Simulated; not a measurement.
# LiMn: one candidate structure, part 2 of 4

Aim: relax LiMn from this start, caesium chloride type (Pm-3m, No. 221), and see where it ends.

DFT PBE, scalar-relativistic, plane waves, PAW. Earlier steps stand in the parts before.

### Step 3. Rough relaxation on the coarse mesh

Contents of input.yaml:

```yaml
crystal:
  lattice:
    - [2.9555714664, 0.0, 0.0]
    - [0.0, 2.9555714664, 0.0]
    - [0.0, 0.0, 2.9555714664]
  atoms:
    - { symbol: Li, position: [0.0, 0.0, 0.0] }
    - { symbol: Mn, position: [0.5, 0.5, 0.5], spin: 3.59 }
basis:
  ecutwfc: 420
kpoints:
  mp_grid: { grid: [6, 6, 6] }
hamiltonian:
  xc: pbe
scf:
  occupations: { method: gaussian, width: 0.1 }
  lower_state_search: "off"
output:
  forces: true
  stress: true
  eigenvalues: true
  populations: true
magnetization:
  spin_polarized: true
relax:
  adjacent_minimum: "off"
  f_tol: 0.04
  max_steps: 70
  cell: { stress_tol: 0.4 }
```

The run is started by

```bash
dft run input.yaml --threads 1 --pin off --max-ram 2560MiB --backend cpu --events-out ev --progress --plain --runs-dir out
```

Standard output:

```text
Warning: RAYON_NUM_THREADS=1 ignored (pool sized by the plan → 1); use --threads N
Engine: dft, x86_64-unknown-linux-gnu
Pseudopotentials: kind: paw
Pseudopotential: Li, paw, valence charge 3, recommended cutoff 420 eV (normal), Li.paw
Pseudopotential: Mn, paw, valence charge 15, recommended cutoff 420 eV (normal), Mn.paw
Functional definition: PBE
  parameter kappa = 0.804
  parameter beta = 0.06672455060314922
  exchange = pbe_x(kappa = kappa, mu = beta*pi^2/3)
  correlation = pbe_c(beta = beta)
Crystal: 2 atoms, lattice volume = 25.818 Å³
Basis set: ecut = 420 eV, 485 PW (Γ), exchange–correlation on 40×40×40 points (8 copies of the dense FFT grid, shifted against one another)
Bands: 15, of which v1, the nominal top of the filled ones, is band 9 counted from 1 (8 counted from 0)
Symmetry: 48 space group operations
Space group: Pm-3m (ITA 221), of the structure as read, at distance tolerance 3.0e-5 Å
Magnetic group: BNS 221.92 (UNI 1594), of the structure as read, at distance tolerance 3.0e-5 Å
k-points: 20 of 216
Non-local potential: Li, projectors of the file, l = 0: 3, l = 1: 2, l = 2: 1
Non-local potential: Mn, projectors of the file, l = 0: 3, l = 1: 2, l = 2: 3, l = 3: 1
PAW form: soft (Blöchl's): semilocal exchange-correlation on the pseudo side does not see the compensation charge
PAW one-centre angular grid: Li, 110 points (default); XC on 64 Gauss nodes
PAW one-centre angular grid: Mn, 590 points (default); XC on 64 Gauss nodes
Initial density: superposition of atomic densities (chi_scale 0.1, normalization cell)
Starting moments: Σ|m| = 3.59 μB on 1 of 2 sites
Initial wavefunctions: pseudopotential atomic-orbital guess
Functional: x = pbe(κ = 0.804, μ = 0.2195149727645171), c = pbe(β = 0.06672455060314922)
iter 1 solved again at ethr=1.62e-4 eV; its pass at ethr=3.10e-3 eV (dr2=2.91e-2 eV) is discarded
SCF iter   1: F=—  HF=-4102.378892 eV  |F-HF|=—  |Δ(HF+E_count)|=         —  Δρ=9.78e-3 (↑9.78e-3 ↓9.27e-3)  dr2=2.91e-2  dr2_m=1.25e-2  M=3.490 μB ∫|m|=3.560 μB  β_m=0.30  ethr=1.62e-4  ⟨swp⟩=1.0  Hψ=3517  notcnv=0
Mixer restart at iter 1: flushing history
preconditioner: auto → none  [metal: Δε(μ)=0.070 eV  Ē_g=7.915 eV  σ=0.100 eV  W_gap=0.36  n_scr=6 (ndim 8)  ℏωp=20.7 eV  f_vac=0.000  D(μ)=1.94/eV (n_scr^D=26)  sad-step TF]
spin-set hold released at iteration 1 (the charge has settled, or the pull on large starting moments outlasts its swing): the magnetisation degrees of freedom join the quasi-Newton model from the next iteration; the mixer history was flushed
SCF iter   2: F=—  HF=-4102.355579 eV  |F-HF|=—  |Δ(HF+E_count)|=   2.33e-2  Δρ=9.12e-3 (↑9.12e-3 ↓5.58e-3)  dr2=9.84e-3  dr2_m=8.04e-3  M=3.436 μB ∫|m|=3.539 μB  β_m=0.56  ethr=1.62e-4  ⟨swp⟩=2.3  Hψ=897  notcnv=0
SCF iter   3: F=—  HF=-4102.362312 eV  |F-HF|=—  |Δ(HF+E_count)|=   6.73e-3  Δρ=3.78e-3 (↑3.69e-3 ↓3.78e-3)  dr2=1.89e-3  dr2_m=2.68e-3  M=3.389 μB ∫|m|=3.538 μB  β_m=0.73  ethr=5.46e-5  ⟨swp⟩=2.4  Hψ=1077  notcnv=0
SCF iter   4: F=—  HF=-4102.374152 eV  |F-HF|=—  |Δ(HF+E_count)|=   1.18e-2  Δρ=2.33e-3 (↑2.33e-3 ↓2.19e-3)  dr2=2.65e-3  dr2_m=4.48e-4  M=3.306 μB ∫|m|=3.532 μB  β_m=0.87  ethr=1.05e-5  ⟨swp⟩=2.0  Hψ=1194  notcnv=0
SCF iter   5: F=—  HF=-4102.375579 eV  |F-HF|=—  |Δ(HF+E_count)|=   1.43e-3  Δρ=4.19e-4 (↑4.19e-4 ↓3.70e-4)  dr2=1.30e-5  dr2_m=3.37e-5  M=3.286 μB ∫|m|=3.540 μB  β_m=0.93  ethr=1.05e-5  ⟨swp⟩=2.4  Hψ=907  notcnv=0
SCF iter   6: F=—  HF=-4102.375675 eV  |F-HF|=—  |Δ(HF+E_count)|=   9.59e-5  Δρ=2.73e-4 (↑7.42e-5 ↓2.73e-4)  dr2=1.34e-5  dr2_m=6.93e-6  M=3.282 μB ∫|m|=3.544 μB  β_m=0.97  ethr=7.22e-8  ⟨swp⟩=2.3  Hψ=861  notcnv=0
SCF iter   7: F=—  HF=-4102.375678 eV  |F-HF|=—  |Δ(HF+E_count)|=   3.58e-6  Δρ=5.84e-5 (↑5.32e-5 ↓5.84e-5)  dr2=1.80e-7  dr2_m=6.37e-7  M=3.281 μB ∫|m|=3.544 μB  β_m=0.98  ethr=7.22e-8  ⟨swp⟩=1.5  Hψ=689  notcnv=0
iter 8 did not close the SCF: its close was put off until two iterations running show no level that it waits for move by more than its bar (scf_convergence_deferred on its scf_iter line)
SCF iter   8: F=-4102.375679 eV  HF=-4102.375679 eV  |F-HF|=4.55e-10  |Δ(HF+E_count)|=   2.34e-7  Δρ=1.17e-5 (↑1.04e-5 ↓1.17e-5)  dr2=1.94e-8  dr2_m=2.37e-8  M=3.281 μB ∫|m|=3.545 μB  β_m=0.98  ethr=5.56e-10  ⟨swp⟩=5.2  Hψ=2566  notcnv=0
iter 9 did not close the SCF: its close was put off until two iterations running show no level that it waits for move by more than its bar (scf_convergence_deferred on its scf_iter line)
SCF iter   9: F=-4102.375679 eV  HF=-4102.375679 eV  |F-HF|=5.68e-10  |Δ(HF+E_count)|=   1.44e-8  Δρ=2.31e-6 (↑1.46e-6 ↓2.31e-6)  dr2=1.69e-9  dr2_m=5.78e-10  M=3.281 μB ∫|m|=3.545 μB  β_m=0.99  ethr=1.08e-10  ⟨swp⟩=1.8  Hψ=1768  notcnv=0
SCF iter  10: F=-4102.375679 eV  HF=-4102.375679 eV  |F-HF|=1.82e-12  |Δ(HF+E_count)|=   1.76e-9  Δρ=6.47e-7 (↑6.47e-7 ↓3.83e-7)  dr2=2.84e-11  dr2_m=5.42e-11  M=3.281 μB ∫|m|=3.545 μB  ethr=9.37e-12  ⟨swp⟩=1.1  Hψ=1553  notcnv=0
SCF 1 converged in 10 iterations: F = -4102.375679 eV  dr2 = 2.84e-11
relax step   1: F+E_penalty+E_count = -4102.37567852 eV  Δ(F+E_penalty+E_count) = +0.000e0 eV  max|allowed force component| = 1.716e-29 eV/Å  Δτ_max = 0.0000 Å  P = +4.471 GPa  Ω = 25.818 Å³  (10 SCF iters, dr2 threshold 1.00e-7 eV, accepted)
Crystal: 2 atoms, lattice volume = 27.192 Å³
Basis set: ecut = 420 eV, 515 PW (Γ), exchange–correlation on 40×40×40 points (8 copies of the dense FFT grid, shifted against one another)
Initial density: handed on by an earlier stage of this run
Starting moments: Σ|m| = 3.59 μB on 1 of 2 sites; this step starts from the density that it was given
Initial wavefunctions: those handed on with the density
iter 1 solved again at ethr=1.93e-5 eV; its pass at ethr=3.10e-3 eV (dr2=3.47e-3 eV) is discarded
SCF iter   1: F=—  HF=-4102.399425 eV  |F-HF|=—  |Δ(HF+E_count)|=         —  Δρ=5.63e-3 (↑5.63e-3 ↓1.99e-3)  dr2=3.48e-3  dr2_m=3.44e-3  M=3.313 μB ∫|m|=3.606 μB  β_m=0.30  ethr=1.93e-5  ⟨swp⟩=1.2  Hψ=3987  notcnv=0
preconditioner: auto → none  [metal: Δε(μ)=0.039 eV  Ē_g=7.713 eV  σ=0.100 eV  W_gap=0.21  n_scr=6 (ndim 8)  ℏωp=20.1 eV  f_vac=0.000  D(μ)=1.71/eV (n_scr^D=18)]
SCF iter   2: F=—  HF=-4102.399632 eV  |F-HF|=—  |Δ(HF+E_count)|=   2.07e-4  Δρ=3.98e-3 (↑1.73e-3 ↓3.98e-3)  dr2=2.06e-3  dr2_m=1.90e-3  M=3.328 μB ∫|m|=3.615 μB  β_m=0.32  ethr=1.93e-5  ⟨swp⟩=2.3  Hψ=900  notcnv=0
SCF iter   3: F=—  HF=-4102.399718 eV  |F-HF|=—  |Δ(HF+E_count)|=   8.57e-5  Δρ=3.22e-3 (↑3.22e-3 ↓1.24e-3)  dr2=1.00e-3  dr2_m=1.20e-3  M=3.323 μB ∫|m|=3.611 μB  β_m=0.17  ethr=1.14e-5  ⟨swp⟩=2.2  Hψ=863  notcnv=0
SCF iter   4: F=—  HF=-4102.399818 eV  |F-HF|=—  |Δ(HF+E_count)|=   1.00e-4  Δρ=1.27e-3 (↑1.27e-3 ↓1.24e-3)  dr2=1.56e-5  dr2_m=3.89e-4  M=3.332 μB ∫|m|=3.616 μB  β_m=0.63  ethr=5.57e-6  ⟨swp⟩=1.4  Hψ=623  notcnv=0
SCF iter   5: F=—  HF=-4102.399973 eV  |F-HF|=—  |Δ(HF+E_count)|=   1.55e-4  Δρ=1.15e-4 (↑9.77e-5 ↓1.15e-4)  dr2=4.60e-6  dr2_m=1.40e-6  M=3.342 μB ∫|m|=3.620 μB  β_m=0.81  ethr=8.68e-8  ⟨swp⟩=2.0  Hψ=972  notcnv=0
iter 6 did not close the SCF: its close was put off for a magnetic moment that had not settled (scf_convergence_deferred on its scf_iter line)
SCF iter   6: F=-4102.399974 eV  HF=-4102.399974 eV  |F-HF|=4.13e-8  |Δ(HF+E_count)|=   1.09e-6  Δρ=2.60e-5 (↑2.60e-5 ↓1.87e-5)  dr2=2.72e-8  dr2_m=1.11e-7  M=3.343 μB ∫|m|=3.621 μB  β_m=0.91  ethr=1.11e-9  ⟨swp⟩=4.3  Hψ=3104  notcnv=0
SCF iter   7: F=-4102.399974 eV  HF=-4102.399974 eV  |F-HF|=2.28e-8  |Δ(HF+E_count)|=   7.41e-8  Δρ=7.68e-6 (↑5.52e-6 ↓7.68e-6)  dr2=3.93e-9  dr2_m=9.21e-9  M=3.343 μB ∫|m|=3.621 μB  ethr=1.51e-10  ⟨swp⟩=1.7  Hψ=1858  notcnv=0
SCF 2 converged in 7 iterations: F = -4102.399974 eV  dr2 = 3.93e-9
relax step   2: F+E_penalty+E_count = -4102.39997449 eV  Δ(F+E_penalty+E_count) = -2.430e-2 eV  max|allowed force component| = 2.157e-30 eV/Å  Δτ_max = 0.0000 Å  P = +1.398 GPa  Ω = 27.192 Å³  energy of the carried Pulay correction = -2.760e-4 eV  (7 SCF iters, dr2 threshold 2.00e-7 eV, accepted)
Crystal: 2 atoms, lattice volume = 27.866 Å³
iter 1 solved again at ethr=3.23e-6 eV; its pass at ethr=3.10e-3 eV (dr2=5.82e-4 eV) is discarded
SCF iter   1: F=—  HF=-4102.402962 eV  |F-HF|=—  |Δ(HF+E_count)|=         —  Δρ=2.81e-3 (↑2.81e-3 ↓1.17e-3)  dr2=6.85e-4  dr2_m=9.75e-4  M=3.366 μB ∫|m|=3.653 μB  β_m=0.30  ethr=3.23e-6  ⟨swp⟩=2.1  Hψ=3728  notcnv=0
preconditioner: auto → none  [metal: Δε(μ)=0.057 eV  Ē_g=7.584 eV  σ=0.100 eV  W_gap=0.29  n_scr=6 (ndim 8)  ℏωp=19.9 eV  f_vac=0.000  D(μ)=2.11/eV (n_scr^D=26)]
SCF iter   2: F=—  HF=-4102.403071 eV  |F-HF|=—  |Δ(HF+E_count)|=   1.09e-4  Δρ=2.14e-3 (↑1.03e-3 ↓2.14e-3)  dr2=5.26e-4  dr2_m=6.13e-4  M=3.378 μB ∫|m|=3.658 μB  β_m=0.35  ethr=3.23e-6  ⟨swp⟩=2.4  Hψ=844  notcnv=0
SCF iter   3: F=—  HF=-4102.403149 eV  |F-HF|=—  |Δ(HF+E_count)|=   7.78e-5  Δρ=1.85e-3 (↑1.85e-3 ↓6.92e-4)  dr2=3.52e-4  dr2_m=3.94e-4  M=3.376 μB ∫|m|=3.657 μB  β_m=0.22  ethr=2.92e-6  ⟨swp⟩=2.2  Hψ=794  notcnv=0
SCF iter   4: F=—  HF=-4102.403225 eV  |F-HF|=—  |Δ(HF+E_count)|=   7.62e-5  Δρ=6.91e-4 (↑6.70e-4 ↓6.91e-4)  dr2=3.77e-6  dr2_m=1.17e-4  M=3.388 μB ∫|m|=3.662 μB  β_m=0.70  ethr=1.96e-6  ⟨swp⟩=1.4  Hψ=625  notcnv=0
SCF iter   5: F=—  HF=-4102.403321 eV  |F-HF|=—  |Δ(HF+E_count)|=   9.63e-5  Δρ=1.07e-4 (↑8.86e-5 ↓1.07e-4)  dr2=4.00e-6  dr2_m=1.27e-6  M=3.403 μB ∫|m|=3.669 μB  β_m=0.85  ethr=2.09e-8  ⟨swp⟩=2.0  Hψ=974  notcnv=0
iter 6 did not close the SCF: its close was put off for a magnetic moment that had not settled (scf_convergence_deferred on its scf_iter line)
SCF iter   6: F=-4102.403326 eV  HF=-4102.403326 eV  |F-HF|=2.49e-7  |Δ(HF+E_count)|=   4.30e-6  Δρ=3.25e-5 (↑2.21e-5 ↓3.25e-5)  dr2=1.30e-7  dr2_m=1.64e-7  M=3.406 μB ∫|m|=3.670 μB  β_m=0.92  ethr=1.11e-9  ⟨swp⟩=4.0  Hψ=2997  notcnv=0
SCF iter   7: F=-4102.403326 eV  HF=-4102.403326 eV  |F-HF|=3.17e-9  |Δ(HF+E_count)|=   7.63e-7  Δρ=6.06e-6 (↑5.69e-6 ↓6.06e-6)  dr2=1.52e-8  dr2_m=4.11e-9  M=3.408 μB ∫|m|=3.671 μB  ethr=7.22e-10  ⟨swp⟩=2.4  Hψ=2073  notcnv=0
the search or the solves at the SCF's close seem to have found levels that the self-consistency loop had missed (the run counts 1). By its estimate they hold under 1e-12 electrons; where the run keeps them, the occupations were computed again with them
SCF 3 converged in 7 iterations: F = -4102.403326 eV  dr2 = 1.52e-8
relax step   3: F+E_penalty+E_count = -4102.40332638 eV  Δ(F+E_penalty+E_count) = -3.352e-3 eV  max|allowed force component| = 2.050e-30 eV/Å  Δτ_max = 0.0000 Å  P = +0.362 GPa  Ω = 27.866 Å³  energy of the carried Pulay correction = -4.064e-4 eV  (7 SCF iters, dr2 threshold 2.00e-7 eV, accepted)
Basis set: ecut = 420 eV, 515 PW (Γ), exchange–correlation on 48×48×48 points (8 copies of the dense FFT grid, shifted against one another)
Initial wavefunctions: pseudopotential atomic-orbital guess (no wavefunctions were taken with the density)
iter 1 solved again at ethr=3.59e-9 eV; its pass at ethr=3.10e-3 eV (dr2=6.46e-7 eV) is discarded
SCF iter   1: F=—  HF=-4102.403674 eV  |F-HF|=—  |Δ(HF+E_count)|=         —  Δρ=1.31e-4 (↑9.73e-5 ↓1.31e-4)  dr2=6.73e-7  dr2_m=3.94e-7  M=3.408 μB ∫|m|=3.670 μB  β_m=0.30  ethr=3.59e-9  ⟨swp⟩=3.0  Hψ=4457  notcnv=0
preconditioner: auto → none  [metal: Δε(μ)=0.031 eV  Ē_g=7.608 eV  σ=0.100 eV  W_gap=0.17  n_scr=6 (ndim 8)  ℏωp=19.9 eV  f_vac=0.000  D(μ)=2.33/eV (n_scr^D=26)]
SCF iter   2: F=—  HF=-4102.403699 eV  |F-HF|=—  |Δ(HF+E_count)|=   2.50e-5  Δρ=8.76e-5 (↑7.62e-5 ↓8.76e-5)  dr2=6.78e-7  dr2_m=2.47e-7  M=3.408 μB ∫|m|=3.670 μB  β_m=0.42  ethr=3.59e-9  ⟨swp⟩=2.4  Hψ=867  notcnv=0
SCF iter   3: F=—  HF=-4102.403714 eV  |F-HF|=—  |Δ(HF+E_count)|=   1.52e-5  Δρ=6.29e-5 (↑4.26e-5 ↓6.29e-5)  dr2=4.11e-7  dr2_m=1.07e-7  M=3.408 μB ∫|m|=3.670 μB  β_m=0.46  ethr=3.59e-9  ⟨swp⟩=2.1  Hψ=714  notcnv=0
SCF iter   4: F=—  HF=-4102.403723 eV  |F-HF|=—  |Δ(HF+E_count)|=   8.86e-6  Δρ=8.38e-6 (↑6.75e-6 ↓8.38e-6)  dr2=6.38e-9  dr2_m=1.21e-8  M=3.408 μB ∫|m|=3.670 μB  β_m=0.73  ethr=2.29e-9  ⟨swp⟩=2.6  Hψ=908  notcnv=0
SCF iter   5: F=—  HF=-4102.403723 eV  |F-HF|=—  |Δ(HF+E_count)|=   9.22e-8  Δρ=3.37e-6 (↑1.89e-6 ↓3.37e-6)  dr2=1.43e-9  dr2_m=1.40e-9  M=3.408 μB ∫|m|=3.670 μB  β_m=0.86  ethr=3.55e-11  ⟨swp⟩=2.2  Hψ=843  notcnv=0
SCF iter   6: F=-4102.403723 eV  HF=-4102.403723 eV  |F-HF|=1.91e-10  |Δ(HF+E_count)|=   6.14e-9  Δρ=8.11e-7 (↑8.11e-7 ↓7.66e-7)  dr2=2.20e-11  dr2_m=1.47e-10  M=3.408 μB ∫|m|=3.670 μB  ethr=7.11e-12  ⟨swp⟩=3.4  Hψ=1549  notcnv=0
SCF 4 converged in 6 iterations: F = -4102.403723 eV  dr2 = 2.20e-11
relax step   4: F+E_penalty+E_count = -4102.40372339 eV  Δ(F+E_penalty+E_count) = -3.970e-4 eV  max|allowed force component| = 3.143e-30 eV/Å  Δτ_max = 0.0000 Å  P = +0.369 GPa  Ω = 27.866 Å³  stress off target by 3.69e-1 GPa  SCF on the basis re-selected at this cell (its energy is not comparable with the rows above)  (6 SCF iters)
basis re-selected at this cell: Δ(F+E_penalty+E_count) = -3.970e-4 eV, ΔP = +0.007 GPa vs the last step (what re-selecting the basis moved, of the pressure what is left beyond the Pulay correction that the steps carried, after the strain that the cell walked since its last selection, with what the two solves' SCF thresholds leave and, on support functions, any second-order correction that the steps lacked; it is no measure of the basis error at this ecutwfc). The dense FFT grid was sized anew with the basis: this SCF ran on 24×24×24 points, the steps before it on 20×20×20, so part of this shift can come from that change (see relax.cell in the input reference). This SCF's stress stands 3.69e-1 GPa from its target on what of the cell is left free (relax.cell.stress_tol is 4.00e-1 GPa) and its largest allowed force component is 3.14e-30 eV/Å (relax.f_tol is 4.00e-2 eV/Å): within both
SCF converged after 6 iterations
Magnetization: 3.4085 μB (10.7042 up, 7.2958 down)
Absolute magnetization: 3.6705 μB (∫|ρ↑−ρ↓|, with the PAW one-centre terms)
Spin contamination: 0.1521 ħ² per cell (⟨S²⟩ above its minimum at these occupations)
Per-site moments (μB) at R_I (Å): [(-0.07318361723002316, 1.0830444452093804), (3.395053852568549, 1.0830444452093804)]
Free energy (F): -4102.403723 eV
Harris-Foulkes:  -4102.403723 eV  (|F-HF|=1.91e-10)
Internal energy: -4102.392078 eV  (E = F + TS)
E sigma→0 (E₀):  -4102.397901 eV
Entropy (-TS):   -0.011645 eV (-5.822 meV/atom)
Fermi energy:    8.599437 eV
--- Per-component energies (eV) ---
  E_band       = -393.129608
  E_kinetic    = 324.224961
  E_local      = -2434.416763  (includes V_loc(G=0)·N_el)
  E_nonlocal   = 215.597299
  E_hartree    = 988.086602
  E_xc         = -122.240294
  E_vxc        = -156.374182  (∫ρ·V_xc dr)
  E_paw        = -1325.536866  (= ΣΔE_a)
  E_vpaw       = -318.333980  (= ΣTr[D̂ρ^β])
  E_aug_tail   = 0.000003  (compensation charges beyond the density's cutoff)
  E_ewald      = -1748.107022
  E_smearing   = -0.011645  (= −TS)
  E_closure    = 0.000000  (closes the sum)
  Σ components = -4102.403723   (vs F -4102.403723, Δ=0.00e0)
--- Forces (eV/Å), atoms counted from 1 ---
  atom   1  Li     0.00000000    -0.00000000     0.00000000
  atom   2  Mn     0.00000000    -0.00000000     0.00000000
  max |Σ_I F_I| component: 6.43e-30 eV/Å
--- Stress (GPa, compression-positive) ---
        0.368727       0.000000       0.000000
        0.000000       0.368727      -0.000000
        0.000000      -0.000000       0.368727
  P = ⅓ Tr σ = 0.3687 GPa (3.687 kbar)
--- Band table (eV; the first three rows and the last of 40) ---
  k-point 0 ↑: bands = ["-72.0208", "-40.7448", "-40.7448", "-40.7448", "-36.0912", "2.6904", "5.8087", "5.8087", "7.2888", "7.2888", "7.2888", "16.2883", "16.2883", "16.2883", "20.5686"]
  k-point 1 ↑: bands = ["-72.0199", "-40.7570", "-40.7439", "-40.7439", "-36.0885", "3.0711", "5.8675", "5.9467", "7.1290", "7.1290", "7.3017", "13.9042", "16.9242", "16.9242", "20.7265"]
  k-point 2 ↑: bands = ["-72.0181", "-40.7812", "-40.7420", "-40.7420", "-36.0830", "3.9546", "5.9877", "6.4714", "6.8363", "6.8363", "7.3276", "10.7431", "18.6617", "18.6617", "21.1816"]
  k-point 19 ↓: bands = ["-68.3123", "-37.1586", "-37.1586", "-37.1586", "-36.1373", "7.7568", "7.7568", "7.7568", "11.1384", "11.1384", "13.9421", "13.9421", "13.9421", "16.4551", "16.4551"]
--- Relaxed structure (3 steps of the walk, 3 accepted, 1 SCFs on fresh bases) ---
  F+E_penalty+E_count = -4102.40372339 eV   max|allowed force component| = 3.143e-30 eV/Å   (the final SCF, on the basis selected at the relaxed cell)
  cell:  # Å, volume = 27.8660 Å³
    - [3.0317381914471015, 6.018531076210112e-34, 8.345696425678021e-34]
    - [6.018531076210112e-34, 3.0317381914471015, 0.0]
    - [0.0, 0.0, 3.0317381914471015]
  atoms:
    - { symbol: Li, position: [-1.0208821815030647e-33, 2.1720897478794968e-35, 4.344179495757759e-35] }
    - { symbol: Mn, position: [0.5, 0.5, 0.5] }
--- Löwdin populations: 2 sites ---
  site symbol       q [e]    m [muB]
     0     Li      2.8917    -0.1059
     1     Mn     14.8025     3.6154
  spilling = 0.016988 (of n_electrons = 18.000000)
```

It took 2.9 s on 1 thread of Intel Xeon 6975P-C (Granite Rapids), shared host; peak memory 0.32 GiB.

Step by step:

```csv
step,E - E(step 1) (eV/cell),largest force component (eV/Å),pressure (GPa),volume (Å³)
1,0.0000,0.0000,4.47,25.82
2,-0.0243,0.0000,1.40,27.19
3,-0.0276,0.0000,0.36,27.87
4,-0.0280,0.0000,0.37,27.87
```

Step 1 is the start. Step 4 repeats the geometry before it on a plane-wave basis chosen anew for that cell, so its energy need not be comparable with the rows above.

|  | before | after | change |
| --- | --- | --- | --- |
| a (Å) | 2.956 | 3.032 | +2.6 % |
| b (Å) | 2.956 | 3.032 | +2.6 % |
| c (Å) | 2.956 | 3.032 | +2.6 % |
| volume (Å³/atom) | 12.91 | 13.93 | +7.9 % |
| shortest distance (Å) | 2.560 | 2.626 | +2.6 % |
| space group (0.01 Å) | Pm-3m | Pm-3m | same |

Forces and stress were held to the start's 48 operations: a distortion of lower symmetry was not tested.

Site by site:

```csv
atom,moment in the atom's sphere (μB),Löwdin electrons
Li1,-0.07,2.89
Mn2,3.40,14.80
```

The Löwdin counts miss 0.31 of the 18 electrons, which the atomic orbitals do not span, so they are no charges.

[end of part 2 of 4]
